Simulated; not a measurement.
# ScAl2N3: what a guessed cell relaxes into, part 3 of 3

Where does this trial cell of ScAl2N3 go when cell and atoms are let free, and does the end survive a random kick?

DFT PBE, scalar-relativistic, plane waves, PAW. The steps go on from the part before.

## 8. Random kick, then relaxation

Atoms are moved at random (σ = 0.05 Å a coordinate) and the cell is strained at random (σ = 1.5 % a component).

input.yaml reads:

```yaml
crystal:
  lattice:
    - [1.45510997, -2.5602422915, -0.0169694518]
    - [-4.4833533702, -2.628383168, 0.079737773]
    - [0.1179207401, 0.0202958161, -7.3759228107]
  atoms:
    - { symbol: Sc, position: [1.0219970553, 1.0086443889, 1.0002685276] }
    - { symbol: Sc, position: [0.494199431, 0.5016649562, 1.0022898728] }
    - { symbol: Al, position: [0.9992403269, 0.6687483963, 0.6622953585] }
    - { symbol: Al, position: [0.4803180115, 0.1718131247, 0.6644443009] }
    - { symbol: Al, position: [0.4911236607, 0.8317611548, 0.3471759748] }
    - { symbol: Al, position: [1.0023077381, 0.3487018101, 0.3393487503] }
    - { symbol: "N", position: [0.4960055293, 0.8270528149, 0.8221094833] }
    - { symbol: "N", position: [1.014991181, 0.337522904, 0.8148085817] }
    - { symbol: "N", position: [1.0124703298, 0.9852109451, 0.5093885176] }
    - { symbol: "N", position: [0.4817574635, 0.4990155796, 0.5008750755] }
    - { symbol: "N", position: [0.9989502511, 0.6640726608, 0.1667128532] }
    - { symbol: "N", position: [0.5066390218, 0.1557912646, 0.1702827037] }
basis:
  ecutwfc: 420
kpoints:
  mp_grid: { grid: [4, 4, 2] }
hamiltonian:
  xc: pbe
scf:
  occupations: { method: gaussian, width: 0.1 }
  lower_state_search: "off"
output:
  forces: true
  stress: true
  eigenvalues: true
relax:
  adjacent_minimum: "off"
  f_tol: 0.025
  max_steps: 60
  cell: { stress_tol: 0.25 }
```

On the command line:

```sh
$ dft run input.yaml --threads 1 --pin off --max-ram 2560MiB --backend cpu --events-out ev --progress --plain --runs-dir out
```

What it wrote:

```text
Warning: RAYON_NUM_THREADS=1 ignored (pool sized by the plan → 1); use --threads N
Engine: dft, x86_64-unknown-linux-gnu
Pseudopotentials: kind: paw
Pseudopotential: Sc, paw, valence charge 11, recommended cutoff 420 eV (normal), Sc.paw
Pseudopotential: Al, paw, valence charge 3, recommended cutoff 420 eV (normal), Al.paw
Pseudopotential: N, paw, valence charge 5, recommended cutoff 420 eV (normal), N.paw
Functional definition: PBE
  parameter kappa = 0.804
  parameter beta = 0.06672455060314922
  exchange = pbe_x(kappa = kappa, mu = beta*pi^2/3)
  correlation = pbe_c(beta = beta)
Crystal: 12 atoms, lattice volume = 112.844 Å³
Basis set: ecut = 420 eV, 2167 PW (Γ), exchange–correlation on 40×72×100 points (8 copies of the dense FFT grid, shifted against one another)
Bands: 44, of which v1, the nominal top of the filled ones, is band 32 counted from 1 (31 counted from 0)
Symmetry: 1 space group operations
Space group: P1 (ITA 1), of the structure as read, at distance tolerance 4.8e-5 Å
k-points: 20 of 32 (time reversal used)
Non-local potential: Sc, projectors of the file, l = 0: 3, l = 1: 2, l = 2: 3, l = 3: 1
Non-local potential: Al, projectors of the file, l = 0: 2, l = 1: 2, l = 2: 1
Non-local potential: N, projectors of the file, l = 0: 2, l = 1: 2, l = 2: 1
PAW form: soft (Blöchl's): semilocal exchange-correlation on the pseudo side does not see the compensation charge
PAW one-centre angular grid: Sc, 590 points (default); XC on 64 Gauss nodes
PAW one-centre angular grid: Al, 110 points (default); XC on 64 Gauss nodes
PAW one-centre angular grid: N, 110 points (default); XC on 64 Gauss nodes
Initial density: superposition of atomic densities (neutral atoms: chi_scale 0, normalization atom), corrected by the library's trained network
Initial wavefunctions: pseudopotential atomic-orbital guess
Functional: x = pbe(κ = 0.804, μ = 0.2195149727645171), c = pbe(β = 0.06672455060314922)
SCF iter   1: F=—  HF=-8741.116370 eV  |F-HF|=—  |Δ(HF+E_count)|=         —  Δρ=2.72e-3  dr2=2.31e-2  ethr=1.77e-3  ⟨swp⟩=7.5  Hψ=4230  notcnv=0  defer=8
preconditioner: auto → Resta (q_TF=auto, 2.482 Å⁻¹)  ε∞=4.1  [insulator: Δε(μ)=1.432 eV  Ē_g=15.315 eV  σ=0.100 eV  W_gap=1.00  n_scr=26 (ndim 8)  ℏωp=27.1 eV  f_vac=0.000  D(μ)=0.00/eV (n_scr^D=0)  ε∞_Penn≈4.1]
SCF iter   2: F=—  HF=-8741.112257 eV  |F-HF|=—  |Δ(HF+E_count)|=   4.11e-3  Δρ=1.21e-3  dr2=4.84e-3  ethr=3.61e-5  ⟨swp⟩=1.5  Hψ=1053  notcnv=0  defer=14
SCF iter   3: F=—  HF=-8741.111558 eV  |F-HF|=—  |Δ(HF+E_count)|=   6.99e-4  Δρ=3.15e-4  dr2=2.33e-4  ethr=7.56e-6  ⟨swp⟩=2.0  Hψ=1015  notcnv=0  defer=14
SCF iter   4: F=—  HF=-8741.111503 eV  |F-HF|=—  |Δ(HF+E_count)|=   5.44e-5  Δρ=7.91e-5  dr2=1.01e-5  ethr=3.65e-7  ⟨swp⟩=2.0  Hψ=1078  notcnv=0  defer=14
SCF iter   5: F=—  HF=-8741.111563 eV  |F-HF|=—  |Δ(HF+E_count)|=   5.97e-5  Δρ=1.78e-5  dr2=2.90e-7  ethr=1.58e-8  ⟨swp⟩=2.0  Hψ=1232  notcnv=0  defer=14
SCF iter   6: F=-8741.111563 eV  HF=-8741.111563 eV  |F-HF|=2.02e-8  |Δ(HF+E_count)|=   1.71e-8  Δρ=6.15e-6  dr2=3.50e-8  ethr=1.56e-10  ⟨swp⟩=10.8  Hψ=4293  notcnv=0
SCF 1 converged in 6 iterations: F = -8741.111563 eV  dr2 = 3.50e-8
relax step   1: F+E_penalty+E_count = -8741.11156293 eV  Δ(F+E_penalty+E_count) = +0.000e0 eV  max|allowed force component| = 2.819e0 eV/Å  Δτ_max = 0.0000 Å  P = +5.177 GPa  Ω = 112.844 Å³  (6 SCF iters, dr2 threshold 1.00e-7 eV, accepted)
Crystal: 12 atoms, lattice volume = 113.986 Å³
Basis set: ecut = 420 eV, 2209 PW (Γ), exchange–correlation on 40×72×100 points (8 copies of the dense FFT grid, shifted against one another)
Initial density: handed on by an earlier stage of this run
Initial wavefunctions: those handed on with the density
iter 1 solved again at ethr=3.68e-4 eV; its pass at ethr=3.10e-3 eV (dr2=2.36e-1 eV) is discarded
SCF iter   1: F=—  HF=-8741.601275 eV  |F-HF|=—  |Δ(HF+E_count)|=         —  Δρ=1.07e-2  dr2=2.36e-1  ethr=3.68e-4  ⟨swp⟩=1.9  Hψ=5308  notcnv=0
preconditioner: auto → Resta (q_TF=auto, 2.478 Å⁻¹)  ε∞=5.8  [insulator: Δε(μ)=1.204 eV  Ē_g=11.055 eV  σ=0.100 eV  W_gap=1.00  n_scr=26 (ndim 8)  ℏωp=24.1 eV  f_vac=0.000  D(μ)=0.00/eV (n_scr^D=0)  ε∞_Penn≈5.8]
SCF iter   2: F=—  HF=-8741.557077 eV  |F-HF|=—  |Δ(HF+E_count)|=   4.42e-2  Δρ=5.09e-3  dr2=5.82e-2  ethr=3.68e-4  ⟨swp⟩=2.0  Hψ=1035  notcnv=0
SCF iter   3: F=—  HF=-8741.543769 eV  |F-HF|=—  |Δ(HF+E_count)|=   1.33e-2  Δρ=6.88e-4  dr2=6.28e-4  ethr=9.10e-5  ⟨swp⟩=2.1  Hψ=1332  notcnv=0
SCF iter   4: F=—  HF=-8741.543661 eV  |F-HF|=—  |Δ(HF+E_count)|=   1.08e-4  Δρ=2.22e-4  dr2=5.35e-5  ethr=9.82e-7  ⟨swp⟩=2.6  Hψ=1302  notcnv=0
SCF iter   5: F=—  HF=-8741.543660 eV  |F-HF|=—  |Δ(HF+E_count)|=   1.13e-6  Δρ=4.60e-5  dr2=2.61e-6  ethr=8.36e-8  ⟨swp⟩=3.0  Hψ=1511  notcnv=0
SCF iter   6: F=-8741.543659 eV  HF=-8741.543659 eV  |F-HF|=1.21e-7  |Δ(HF+E_count)|=   3.30e-7  Δρ=1.32e-5  dr2=1.99e-7  ethr=1.87e-9  ⟨swp⟩=8.1  Hψ=3758  notcnv=0
SCF 2 converged in 6 iterations: F = -8741.543659 eV  dr2 = 1.99e-7
relax step   2: F+E_penalty+E_count = -8741.54365912 eV  Δ(F+E_penalty+E_count) = -4.321e-1 eV  max|allowed force component| = 7.501e-1 eV/Å  Δτ_max = 0.0986 Å  P = +0.583 GPa  Ω = 113.986 Å³  energy of the carried Pulay correction = -3.526e-3 eV  (6 SCF iters, dr2 threshold 1.20e-6 eV, accepted)
Crystal: 12 atoms, lattice volume = 113.083 Å³
Basis set: ecut = 420 eV, 2157 PW (Γ), exchange–correlation on 40×72×100 points (8 copies of the dense FFT grid, shifted against one another)
iter 1 solved again at ethr=2.50e-4 eV; its pass at ethr=3.10e-3 eV (dr2=1.60e-1 eV) is discarded
SCF iter   1: F=—  HF=-8741.884394 eV  |F-HF|=—  |Δ(HF+E_count)|=         —  Δρ=1.07e-2  dr2=1.61e-1  ethr=2.50e-4  ⟨swp⟩=1.9  Hψ=4853  notcnv=0
preconditioner: auto → Resta (q_TF=auto, 2.481 Å⁻¹)  ε∞=5.8  [insulator: Δε(μ)=1.036 eV  Ē_g=10.995 eV  σ=0.100 eV  W_gap=1.00  n_scr=26 (ndim 8)  ℏωp=24.2 eV  f_vac=0.000  D(μ)=0.00/eV (n_scr^D=0)  ε∞_Penn≈5.8]
SCF iter   2: F=—  HF=-8741.845530 eV  |F-HF|=—  |Δ(HF+E_count)|=   3.89e-2  Δρ=5.76e-3  dr2=4.90e-2  ethr=2.50e-4  ⟨swp⟩=1.0  Hψ=880  notcnv=0
SCF iter   3: F=—  HF=-8741.829711 eV  |F-HF|=—  |Δ(HF+E_count)|=   1.58e-2  Δρ=8.14e-4  dr2=8.13e-4  ethr=7.65e-5  ⟨swp⟩=2.0  Hψ=1293  notcnv=0
SCF iter   4: F=—  HF=-8741.829596 eV  |F-HF|=—  |Δ(HF+E_count)|=   1.15e-4  Δρ=1.95e-4  dr2=5.90e-5  ethr=1.27e-6  ⟨swp⟩=2.6  Hψ=1358  notcnv=0
SCF iter   5: F=—  HF=-8741.829581 eV  |F-HF|=—  |Δ(HF+E_count)|=   1.49e-5  Δρ=4.63e-5  dr2=4.03e-6  ethr=9.22e-8  ⟨swp⟩=2.1  Hψ=1247  notcnv=0
SCF iter   6: F=-8741.829580 eV  HF=-8741.829580 eV  |F-HF|=1.32e-7  |Δ(HF+E_count)|=   1.21e-6  Δρ=1.34e-5  dr2=2.01e-7  ethr=1.87e-9  ⟨swp⟩=9.2  Hψ=4068  notcnv=0
SCF 3 converged in 6 iterations: F = -8741.829580 eV  dr2 = 2.01e-7
relax step   3: F+E_penalty+E_count = -8741.82957991 eV  Δ(F+E_penalty+E_count) = -2.859e-1 eV  max|allowed force component| = 4.137e-1 eV/Å  Δτ_max = 0.0723 Å  P = +1.169 GPa  Ω = 113.083 Å³  energy of the carried Pulay correction = -7.416e-4 eV  (6 SCF iters, dr2 threshold 1.20e-6 eV, accepted)
[... 12 lines left out ...]
relax step   4: F+E_penalty+E_count = -8741.84021743 eV  Δ(F+E_penalty+E_count) = -1.064e-2 eV  max|allowed force component| = 1.048e-1 eV/Å  Δτ_max = 0.0157 Å  P = -0.090 GPa  Ω = 113.653 Å³  energy of the carried Pulay correction = -2.502e-3 eV  (6 SCF iters, dr2 threshold 1.20e-6 eV, accepted)
[... 13 lines left out ...]
relax step   5: F+E_penalty+E_count = -8741.84154713 eV  Δ(F+E_penalty+E_count) = -1.330e-3 eV  max|allowed force component| = 5.791e-3 eV/Å  Δτ_max = 0.0040 Å  P = +0.066 GPa  Ω = 113.600 Å³  energy of the carried Pulay correction = -2.337e-3 eV  (6 SCF iters, dr2 threshold 6.86e-7 eV, accepted)
[... 13 lines left out ...]
relax step   6: F+E_penalty+E_count = -8741.84590881 eV  Δ(F+E_penalty+E_count) = -4.362e-3 eV  max|allowed force component| = 5.871e-3 eV/Å  Δτ_max = 0.0000 Å  P = +0.117 GPa  Ω = 113.600 Å³  stress off target by 2.54e-1 GPa  SCF on the basis re-selected at this cell (its energy is not comparable with the rows above)  (6 SCF iters)
[... 14 lines left out ...]
relax step   7: F+E_penalty+E_count = -8741.84578333 eV  Δ(F+E_penalty+E_count) = +1.255e-4 eV  max|allowed force component| = 1.385e-3 eV/Å  Δτ_max = 0.0008 Å  P = -0.018 GPa  Ω = 113.669 Å³  energy of the carried Pulay correction = -2.123e-4 eV  (6 SCF iters, dr2 threshold 1.61e-7 eV, accepted)
iter 1 solved again at ethr=1.49e-8 eV; its pass at ethr=3.10e-3 eV (dr2=9.51e-6 eV) is discarded
SCF iter   1: F=—  HF=-8741.845830 eV  |F-HF|=—  |Δ(HF+E_count)|=         —  Δρ=6.88e-6  dr2=9.76e-9  ethr=1.49e-8  ⟨swp⟩=3.0  Hψ=6205  notcnv=0
preconditioner: auto → Resta (q_TF=auto, 2.479 Å⁻¹)  ε∞=5.9  [insulator: Δε(μ)=1.061 eV  Ē_g=10.932 eV  σ=0.100 eV  W_gap=1.00  n_scr=26 (ndim 8)  ℏωp=24.1 eV  f_vac=0.000  D(μ)=0.00/eV (n_scr^D=0)  ε∞_Penn≈5.9]
SCF iter   2: F=—  HF=-8741.845951 eV  |F-HF|=—  |Δ(HF+E_count)|=   1.21e-4  Δρ=3.72e-6  dr2=3.34e-9  ethr=1.52e-11  ⟨swp⟩=2.9  Hψ=1710  notcnv=0
iter 3 did not close the SCF: its close was put off for the readings that it lacked (scf_convergence_deferred on its scf_iter line)
SCF iter   3: F=-8741.845951 eV  HF=-8741.845951 eV  |F-HF|=3.94e-9  |Δ(HF+E_count)|=   1.08e-8  Δρ=1.87e-6  dr2=6.50e-10  ethr=5.22e-12  ⟨swp⟩=2.0  Hψ=1248  notcnv=0
iter 4 did not close the SCF: its close was put off for the readings that it lacked (scf_convergence_deferred on its scf_iter line)
SCF iter   4: F=-8741.845951 eV  HF=-8741.845951 eV  |F-HF|=4.18e-11  |Δ(HF+E_count)|=   4.09e-9  Δρ=2.33e-7  dr2=1.81e-11  ethr=1.02e-12  ⟨swp⟩=2.0  Hψ=1358  notcnv=0
iter 5 did not close the SCF: its close was put off for the readings that it lacked (scf_convergence_deferred on its scf_iter line)
SCF iter   5: F=-8741.845951 eV  HF=-8741.845951 eV  |F-HF|=3.64e-12  |Δ(HF+E_count)|=  4.91e-11  Δρ=3.10e-8  dr2=1.13e-12  ethr=1.00e-12  ⟨swp⟩=1.0  Hψ=880  notcnv=0
iter 6 did not close the SCF: its close was put off for the readings that it lacked (scf_convergence_deferred on its scf_iter line)
SCF iter   6: F=-8741.845951 eV  HF=-8741.845951 eV  |F-HF|=1.82e-12  |Δ(HF+E_count)|=  3.64e-12  Δρ=1.16e-8  dr2=2.00e-13  ethr=1.00e-12  ⟨swp⟩=1.0  Hψ=880  notcnv=0
SCF iter   7: F=-8741.845951 eV  HF=-8741.845951 eV  |F-HF|=1.82e-12  |Δ(HF+E_count)|=  1.82e-12  Δρ=3.62e-9  dr2=1.03e-14  ethr=1.00e-12  ⟨swp⟩=1.8  Hψ=2008  notcnv=0
SCF 8 converged in 7 iterations: F = -8741.845951 eV  dr2 = 1.03e-14
relax step   8: F+E_penalty+E_count = -8741.84595098 eV  Δ(F+E_penalty+E_count) = -1.677e-4 eV  max|allowed force component| = 1.388e-3 eV/Å  Δτ_max = 0.0000 Å  P = -0.018 GPa  Ω = 113.669 Å³  stress off target by 3.21e-2 GPa  SCF on the basis re-selected at this cell (its energy is not comparable with the rows above)  (7 SCF iters)
basis re-selected at this cell: Δ(F+E_penalty+E_count) = -1.677e-4 eV, ΔP = +0.001 GPa vs the last step (what re-selecting the basis moved, of the pressure what is left beyond the Pulay correction that the steps carried, after the strain that the cell walked since its last selection, with what the two solves' SCF thresholds leave and, on support functions, any second-order correction that the steps lacked; it is no measure of the basis error at this ecutwfc). This SCF's stress stands 3.21e-2 GPa from its target on what of the cell is left free (relax.cell.stress_tol is 2.50e-1 GPa) and its largest allowed force component is 1.39e-3 eV/Å (relax.f_tol is 2.50e-2 eV/Å): within both
SCF converged after 7 iterations
Free energy (F): -8741.845951 eV
Harris-Foulkes:  -8741.845951 eV  (|F-HF|=1.82e-12)
Internal energy: -8741.845951 eV  (E = F + TS)
E sigma→0 (E₀):  -8741.845951 eV
Fermi energy:    12.249712 eV
--- Per-component energies (eV) ---
  E_band       = -53.151381
  E_kinetic    = 1435.003478
  E_local      = -2989.510554  (includes V_loc(G=0)·N_el)
  E_nonlocal   = 466.270577
  E_hartree    = 1123.936876
  E_xc         = -744.612511
  E_vxc        = -855.035404  (∫ρ·V_xc dr)
  E_paw        = -4541.502159  (= ΣΔE_a)
  E_vpaw       = -357.753814  (= ΣTr[D̂ρ^β])
  E_aug_tail   = 0.000586  (compensation charges beyond the density's cutoff)
  E_ewald      = -3491.432244
  E_smearing   = -0.000000  (= −TS)
  E_closure    = -0.000000  (closes the sum)
  Σ components = -8741.845951   (vs F -8741.845951, Δ=0.00e0)
--- Forces (eV/Å), atoms counted from 1 ---
  atom   1  Sc    -0.00004042     0.00007189    -0.00015445
  atom   2  Sc     0.00002620    -0.00017593     0.00005537
  atom   3  Al    -0.00015789     0.00008745     0.00111531
  atom   4  Al     0.00000535     0.00018464     0.00112661
  atom   5  Al    -0.00020250    -0.00023447    -0.00131483
  atom   6  Al    -0.00005052    -0.00010500    -0.00138845
  atom   7  N      0.00011699    -0.00028831    -0.00058588
  atom   8  N     -0.00010540    -0.00007258    -0.00098108
  atom   9  N      0.00007052     0.00001926     0.00025907
  atom  10  N      0.00031334    -0.00003181     0.00001861
  atom  11  N      0.00004801     0.00028983     0.00086522
  atom  12  N     -0.00002367     0.00025502     0.00098450
  max |Σ_I F_I| component: 2.80e-9 eV/Å
--- Stress (GPa, compression-positive) ---
       -0.015987      -0.000498       0.012396
       -0.000497      -0.014485      -0.000479
        0.012396      -0.000487      -0.022497
  P = ⅓ Tr σ = -0.0177 GPa (-0.177 kbar)
--- Band table (eV; the first three rows and the last of 20) ---
  k-point 0: bands = ["-36.5657", "-36.4390", "-15.7186", "-15.4058", "-15.1664", "-15.0560", "-14.8818", "-14.8809", "-4.7326", "-2.6265", "-2.3649", "-2.2536", "-1.5865", "-1.3596", "4.6286", "5.5591", "5.8897", "6.1151", "6.9214", "8.0397", "9.0559", "9.0636", "9.4990", "9.7178", "9.7329", "10.2920", "10.5733", "10.5855", "10.6438", "11.4479", "11.4483", "11.7235", "12.7893", "14.4466", "15.1101", "15.1321", "16.1207", "16.7300", "17.2093", "17.2471", "17.2567", "17.4378", "17.7007", "17.8833"]
  k-point 1: bands = ["-36.5657", "-36.4390", "-15.7186", "-15.4060", "-15.1664", "-15.0560", "-14.8818", "-14.8809", "-4.5096", "-3.5103", "-2.0985", "-1.9482", "-1.5756", "-1.1240", "4.2844", "4.9561", "5.4194", "6.6853", "8.1197", "8.6540", "9.0383", "9.4133", "9.6505", "9.6673", "9.7748", "9.9759", "9.9761", "10.0857", "10.8756", "10.8794", "11.1823", "11.1910", "13.2915", "14.9043", "15.1416", "15.1627", "16.5809", "16.8066", "17.1767", "17.2109", "17.3094", "17.3174", "17.8704", "18.0521"]
  k-point 2: bands = ["-36.5474", "-36.4578", "-15.6032", "-15.3717", "-15.2018", "-15.0308", "-15.0117", "-14.9069", "-4.4791", "-2.8137", "-2.5172", "-2.1727", "-1.8917", "-1.2993", "5.1746", "5.9490", "6.0671", "6.3568", "7.1146", "8.3151", "9.1597", "9.2731", "9.2755", "9.3044", "9.6463", "9.6696", "10.2144", "10.3192", "10.3204", "10.6960", "11.1972", "11.4345", "13.2383", "14.6392", "15.0885", "15.4433", "16.2667", "16.8527", "16.9214", "17.3577", "17.3584", "17.6143", "17.7092", "17.8183"]
  k-point 19: bands = ["-36.4402", "-36.4402", "-15.7141", "-15.7141", "-15.1681", "-15.1681", "-15.0539", "-15.0538", "-2.1055", "-2.1055", "-1.9558", "-1.9558", "-1.1380", "-1.1378", "4.2815", "4.2818", "5.4117", "5.4118", "6.6883", "6.6884", "8.1264", "8.1267", "8.6794", "8.6795", "9.0254", "9.0255", "9.9772", "9.9775", "9.9929", "9.9930", "10.1053", "10.1054", "13.2873", "13.2876", "16.6135", "16.6136", "17.1807", "17.1808", "17.2068", "17.2069", "18.0618", "18.0619", "18.0720", "18.0721"]
--- Relaxed structure (6 steps of the walk, 6 accepted, 2 SCFs on fresh bases) ---
  F+E_penalty+E_count = -8741.84595098 eV   max|allowed force component| = 1.388e-3 eV/Å   (the final SCF, on the basis selected at the relaxed cell)
  cell:  # Å, volume = 113.6691 Å³
    - [1.5005590532212676, -2.5990407371038984, -5.897512429355739e-5]
    - [-4.490627211878203, -2.5927425531928847, -0.002417712904565633]
    - [-0.0029116395217698016, -0.0019212016627672308, -7.304325010495342]
  atoms:
    - { symbol: Sc, position: [1.0000026417896557, 0.9999988576361871, 0.9999973616235602] }
    - { symbol: Sc, position: [0.4999948973216868, 0.4999984096509118, 1.0000002054670665] }
    - { symbol: Al, position: [1.0000082735602827, 0.6668262890555843, 0.6604661386949416] }
    - { symbol: Al, position: [0.5000105410012124, 0.16682870832272126, 0.6604651946717978] }
    - { symbol: Al, position: [0.49999346530324484, 0.8331677765747404, 0.3395320083685151] }
    - { symbol: Al, position: [0.9999940745915742, 0.3331696367209598, 0.33953062677568335] }
    - { symbol: N, position: [0.4999996742842928, 0.833711288713303, 0.816055539270052] }
    - { symbol: N, position: [1.0000071827395869, 0.3337114009054755, 0.8160500103583203] }
    - { symbol: N, position: [0.9999977096712936, 1.000003007182275, 0.5000036169768112] }
    - { symbol: N, position: [0.49999210461919696, 0.5000068993328909, 0.5000000615764592] }
    - { symbol: N, position: [0.9999994009691971, 0.666289183630486, 0.183948393417317] }
    - { symbol: N, position: [0.5000000341487754, 0.1662885422744647, 0.18395084269947665] }
```

Run time: 35 s. Hardware: 1 thread of Intel Xeon 6975P-C (Granite Rapids), shared host; peak memory 0.4 GiB.

Relaxation path:

| step | E - E(step 1) (eV/cell) | largest force component (eV/Å) | pressure (GPa) | volume (Å³) |
| --- | --- | --- | --- | --- |
| 1 | 0.0000 | 2.8186 | 5.18 | 112.84 |
| 2 | -0.4321 | 0.7501 | 0.58 | 113.99 |
| 3 | -0.7180 | 0.4137 | 1.17 | 113.08 |
| 4 | -0.7287 | 0.1048 | -0.09 | 113.65 |
| 5 | -0.7300 | 0.0058 | 0.07 | 113.60 |
| 6 | -0.7343 | 0.0059 | 0.12 | 113.60 |
| 7 | -0.7342 | 0.0014 | -0.02 | 113.67 |
| 8 | -0.7344 | 0.0014 | -0.02 | 113.67 |

Step 1 is the start. Steps 6, 8 each repeat the geometry before them on a plane-wave basis chosen anew, so the energy can jump there without any move.

|  | before | after | change |
| --- | --- | --- | --- |
| a (Å) | 2.945 | 3.001 | +1.9 % |
| b (Å) | 5.198 | 5.185 | -0.2 % |
| c (Å) | 7.377 | 7.304 | -1.0 % |
| α (°) | 91.75 | 89.95 | -2.0 % |
| β (°) | 89.35 | 90.00 | +0.7 % |
| γ (°) | 89.24 | 90.00 | +0.9 % |
| volume (Å³/atom) | 9.40 | 9.47 | +0.7 % |
| shortest distance (Å) | 1.930 | 2.067 | +7.1 % |
| space group (0.01 Å) | P1 | P-3m1 | changed |

Against the unmoved cell on the same mesh the energy changed by 0.0 meV/atom and the volume by +0.0 %. At a tolerance of 0.1 Å, which suits this loose relaxation, its space group is P-3m1.

## 9. Summary of results

What follows sums up all 3 parts. Changes of volume or cell count from the first structure of part 1.

```
                                                              quantity                                                                       value
                                symmetry at the end (tolerance 0.02 Å)                                                 space group P-3m1 (No. 164)
                                                     conventional cell  a = 2.996 Å, b = 2.996 Å, c = 7.307 Å, α = 90.00°, β = 90.00°, γ = 120.00°
                                                                volume                                                                9.47 Å³/atom
energy over the elements (uncorrected; H, N, O, F and Cl as molecules)                                                               -1.35 eV/atom
                                                       gap on the mesh                                                                     1.07 eV
```

The space group P-3m1 (No. 164) is kept, and the volume per atom shrinks by 29.5 % from the first guess. It lies below the elements, which doesn't yet make it stable: competing phases were not computed in this session. It survived the kick, though modes of other wave vectors, which need another repeat, weren't probed.
